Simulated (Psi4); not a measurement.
# AlClOF (SMILES [O][Al]([F])[Cl]): UHF/6-31G(d) (spherical functions, sweep point 4)

Aim: the vertical ionisation energy of AlClOF at UHF/6-31G* (spherical functions, sweep point 4), from 2 runs. 

Program for the calculation: Psi4 1.11.

4 further runs of the same task are left out: 4 set aside as unsound or not needed.

## Step 1: The molecule

The species is AlClOF (4 atoms), meant as a doublet with charge 0. As SMILES, `[O][Al]([F])[Cl]`. The coordinates come from a PBE0-D4/def2-TZVP relaxation.

Bond lengths: O1–Al2 1.724 Å, Al2–F3 1.632 Å, Al2–Cl4 2.063 Å. Angles: O1–Al2–F3 118.6°, O1–Al2–Cl4 118.4°, F3–Al2–Cl4 122.9°.

## Step 2: The energy at UHF/6-31G(d) (spherical functions, sweep point 4)

Input file calc.inp:

```
memory 1600 MB

molecule {
  0 2
  O      0.993300     0.591700     1.294800
  Al     0.061900    -0.095200     0.016700
  F      0.278100    -1.671200    -0.348900
  Cl    -1.277700     1.114400    -0.982900
  symmetry c1
}

set basis 6-31G*
set reference uhf
set puream true
set scf_type pk
set d_convergence 1e-05
set e_convergence 1e-05
set maxiter 150

energy_value, wavefunction = energy("hf", return_wfn=True)
print_variables()
```

Started as:

```console
$ psi4 calc.inp calc.out -n 1
```

calc.out:

```text
[...]
  Running in c1 symmetry.
[...]
  Nuclear repulsion =  186.705653566765818
[...]
  Multiplicity = 2
[...]
  Nalpha       = 24
  Nbeta        = 23
[...]
    Number of basis functions: 64
[...]
   @UHF iter   1:  -875.38150530417249   -9.66787e-01   1.16627e-02 DIIS/ADIIS
[...]
   @UHF iter  13:  -875.83271850912035   -1.27267e-06   2.85383e-06 DIIS
[...]
   @S^2 Observed:                7.560929944E-01
[...]
    Orbital Energies [Eh]
    ---------------------
    Alpha Occupied:
       1A   -104.829750     2A    -58.552707     3A    -26.285232
       4A    -20.635502     5A    -10.570985     6A     -8.038847
       7A     -8.036838     8A     -8.036802     9A     -4.974674
      10A     -3.291153    11A     -3.289930    12A     -3.288814
      13A     -1.567239    14A     -1.352607    15A     -1.108565
      16A     -0.704397    17A     -0.664498    18A     -0.650214
      19A     -0.644654    20A     -0.611305    21A     -0.564004
      22A     -0.553046    23A     -0.495592    24A     -0.492179
    Alpha Virtual:
      25A      0.064595    26A      0.083544    27A      0.162181
[...]
  @UHF Final Energy:  -875.83271850912035
   => Energetics <=
    Nuclear Repulsion Energy =            186.7056535667658181
    One-Electron Energy =               -1587.5487112254850217
    Two-Electron Energy =                 525.0103391495989626
    Total Energy =                       -875.8327185091203546
  UHF NO Occupations:
  HONO-2 :   22  A 1.9991063
  HONO-1 :   23  A 1.9984212
[...]
 Multipole Moments:
 ------------------------------------------------------------------------------------
     Multipole            Electronic (a.u.)      Nuclear  (a.u.)        Total (a.u.)
 ------------------------------------------------------------------------------------
 L = 1.  Multiply by 2.5417464519 to convert [e a0] to [Debye]
 Dipole X            :         -0.3052522            0.2281060           -0.0771462
 Dipole Y            :         -1.0999369            1.0524720           -0.0474649
 Dipole Z            :         -0.7527454            0.6504613           -0.1022841
 Magnitude           :                                                    0.1366253
[...]
```

It took 5.7 s on 1 thread of Intel Xeon at 2.50GHz (Skylake/Cascade Lake), shared host; peak memory 0.22 GiB.

## Step 3: The singlet cation, same level

Input file alclfo.inp:

```
memory 1600 mb

molecule geom {
  1 1
  O      0.993300     0.591700     1.294800
  Al     0.061900    -0.095200     0.016700
  F      0.278100    -1.671200    -0.348900
  Cl    -1.277700     1.114400    -0.982900
  symmetry c1
}

set basis 6-31G*
set puream true
set scf_type pk
set d_convergence 1e-05
set e_convergence 1e-05

E = energy('scf')
```

Started as:

```console
$ psi4 -i alclfo.inp -o alclfo.out -n 1
```

alclfo.out:

```text
Psi4 1.11 release

   => Loading Basis Set <=

    Name: 6-31G*
    Role: ORBITAL
    Keyword: BASIS

         ---------------------------------------------------------
                                   SCF
                              RHF Reference
                        1 Threads,   1525 MiB Core
         ---------------------------------------------------------

  ==> Geometry <==

    Molecular point group: c1
    Full point group: C1

    Geometry (in Angstrom), charge = 1, multiplicity = 1:

       Center              X                  Y                   Z               Mass
    ------------   -----------------  -----------------  -----------------  -----------------
         O            1.218568266009     0.446103068316     1.499440623178    15.994914619570
         AL           0.287168266009    -0.240796931684     0.221340623178    26.981538530000
         F            0.503368266009    -1.816796931684    -0.144259376822    18.998403162730
         CL          -1.052431733991     0.968803068316    -0.778259376822    34.968852682000

  Running in c1 symmetry.

  Rotational constants: A =      0.23347  B =      0.10775  C =      0.07372 [cm^-1]
  Rotational constants: A =   6999.17390  B =   3230.22767  C =   2210.19041 [MHz]
  Nuclear repulsion =  186.705653566765818

  Charge       = 1
  Multiplicity = 1
  Electrons    = 46
  Nalpha       = 23
  Nbeta        = 23

  ==> Algorithm <==

  SCF Algorithm Type is PK.
  DIIS enabled.
  MOM disabled.
  Fractional occupation disabled.
  Guess Type is SAD.
  Energy threshold   = 1.00e-05
  Density threshold  = 1.00e-05
  Integral threshold = 1.00e-12

  ==> Primary Basis <==

  Basis Set: 6-31G*
    Blend: 6-31G*
    Number of shells: 28
    Number of basis functions: 64
    Number of Cartesian functions: 68
    Spherical Harmonics?: true
    Max angular momentum: 2

  ==> Integral Setup <==

  Using in-core PK algorithm.
   Calculation information:
      Number of atoms:                   4
      Number of AO shells:              28
      Number of primitives:             84
      Number of atomic orbitals:        68
      Number of basis functions:        64

      Integral cutoff                 1.00e-12
      Number of threads:                 1

  Performing in-core PK
  Using 4328480 doubles for integral storage.
  We computed 69988 shell quartets total.
  Whereas there are 82621 unique shell quartets.

  ==> DiskJK: Disk-Based J/K Matrices <==

    J tasked:                  Yes
    K tasked:                  Yes
    wK tasked:                  No
    Memory [MiB]:             1144
    Schwarz Cutoff:          1E-12

  Minimum eigenvalue in the overlap matrix is 2.4545624806E-02.
  Reciprocal condition number of the overlap matrix is 7.3587852112E-03.
    Using symmetric orthogonalization.

  ==> Pre-Iterations <==

  SCF Guess: Superposition of Atomic Densities via on-the-fly atomic UHF (no occupation information).

   -------------------------
    Irrep   Nso     Nmo
   -------------------------
     A         64      64
   -------------------------
    Total      64      64
   -------------------------

  ==> Iterations <==

                        Total Energy        Delta E     RMS |[F,P]|

   @RHF iter SAD:  -874.41471799401131   -8.74415e+02   0.00000e+00
   @RHF iter   1:  -874.73993071716814   -3.25213e-01   1.26077e-02 ADIIS/DIIS
   @RHF iter   2:  -874.35340957731353    3.86521e-01   2.04849e-02 ADIIS/DIIS
   @RHF iter   3:  -875.20250227008694   -8.49093e-01   6.10413e-03 ADIIS/DIIS
   @RHF iter   4:  -875.28024178761495   -7.77395e-02   2.50044e-03 ADIIS/DIIS
   @RHF iter   5:  -875.29513314065878   -1.48914e-02   1.16039e-03 ADIIS/DIIS
   @RHF iter   6:  -875.30055316260541   -5.42002e-03   3.12707e-04 ADIIS/DIIS
   @RHF iter   7:  -875.30152341533494   -9.70253e-04   1.36131e-04 ADIIS/DIIS
   @RHF iter   8:  -875.30173958785133   -2.16173e-04   1.13164e-04 ADIIS/DIIS
   @RHF iter   9:  -875.30188434247543   -1.44755e-04   5.30231e-05 DIIS
   @RHF iter  10:  -875.30194810134242   -6.37589e-05   4.64205e-05 DIIS
   @RHF iter  11:  -875.30204199995399   -9.38986e-05   2.62953e-05 DIIS
   @RHF iter  12:  -875.30207959736947   -3.75974e-05   8.02622e-06 DIIS
   @RHF iter  13:  -875.30208116833865   -1.57097e-06   1.96477e-06 DIIS
  Energy and wave function converged.

  ==> Post-Iterations <==

    Orbital Energies [Eh]
    ---------------------

    Doubly Occupied:

       1A   -105.054373     2A    -58.824591     3A    -26.493806
       4A    -21.141323     5A    -10.792838     6A     -8.260474
       7A     -8.258224     8A     -8.257932     9A     -5.245241
      10A     -3.561952    11A     -3.560416    12A     -3.558684
      13A     -1.769484    14A     -1.712882    15A     -1.316790
      16A     -1.050688    17A     -1.005133    18A     -0.895450
      19A     -0.848691    20A     -0.848611    21A     -0.769360
      22A     -0.699986    23A     -0.692589

    Virtual:

      24A     -0.431580    25A     -0.159494    26A     -0.130151
      27A     -0.028366    28A     -0.018847    29A      0.061324
      30A      0.070831    31A      0.174763    32A      0.186905
      33A      0.335279    34A      0.349196    35A      0.417961
      36A      0.473398    37A      0.477081    38A      0.513570
      39A      0.536070    40A      0.695156    41A      0.737979
      42A      0.837767    43A      0.879584    44A      0.899879
      45A      0.924953    46A      0.931129    47A      1.011491
      48A      1.056996    49A      1.251830    50A      1.334956
      51A      1.404763    52A      1.471316    53A      1.475545
      54A      1.634581    55A      1.639780    56A      1.771269
      57A      1.783296    58A      1.865544    59A      1.936859
      60A      1.959170    61A      2.100587    62A      2.225013
      63A      2.397444    64A      2.710498

    Final Occupation by Irrep:
              A
    DOCC [    23 ]
    NA   [    23 ]
    NB   [    23 ]

  @RHF Final Energy:  -875.30208116833865

   => Energetics <=

    Nuclear Repulsion Energy =            186.7056535667658181
    One-Electron Energy =               -1574.7766906910496800
    Two-Electron Energy =                 512.7689559559453301
    Total Energy =                       -875.3020811683386455

Computation Completed

Properties will be evaluated at   0.000000,   0.000000,   0.000000 [a0]

Properties computed using the SCF density matrix

 Multipole Moments:

 ------------------------------------------------------------------------------------
     Multipole            Electronic (a.u.)      Nuclear  (a.u.)        Total (a.u.)
 ------------------------------------------------------------------------------------

 L = 1.  Multiply by 2.5417464519 to convert [e a0] to [Debye]
 Dipole X            :          0.9553754            0.2281060            1.1834814
 Dipole Y            :         -0.3942013            1.0524720            0.6582708
 Dipole Z            :          0.8916541            0.6504613            1.5421154
 Magnitude           :                                                    2.0523325

 ------------------------------------------------------------------------------------

	total time  =          3 seconds =       0.05 minutes

    Psi4 run time: 0:00:03.29
```

It took 5.7 s on 1 thread of Intel Xeon at 2.50GHz (Skylake/Cascade Lake), shared host; peak memory 0.22 GiB.

## Step 4: Summary of results

Level: UHF/6-31G* (spherical functions, sweep point 4).

| quantity | value |
| --- | --- |
| doublet AlClOF: total energy | -875.83272 Eh |
| doublet AlClOF: dipole moment | 0.35 D |
| doublet AlClOF: HOMO energy (highest over α and β) | -13.38 eV |
| doublet AlClOF: LUMO energy (lowest over α and β) | 1.39 eV |
| doublet AlClOF: ⟨S²⟩ | 0.756 |
| singlet cation: total energy | -875.30208 Eh |
| singlet cation: HOMO energy | -18.85 eV |
| singlet cation: LUMO energy | -11.74 eV |
| singlet cation: HOMO–LUMO gap | 7.10 eV |
| vertical ionisation energy (to the singlet cation) | 14.439 eV |

In words: Removing an electron at fixed nuclei costs 14.44 eV (333 kcal/mol). Only the singlet of the ionised species was computed; a triplet could lie lower.
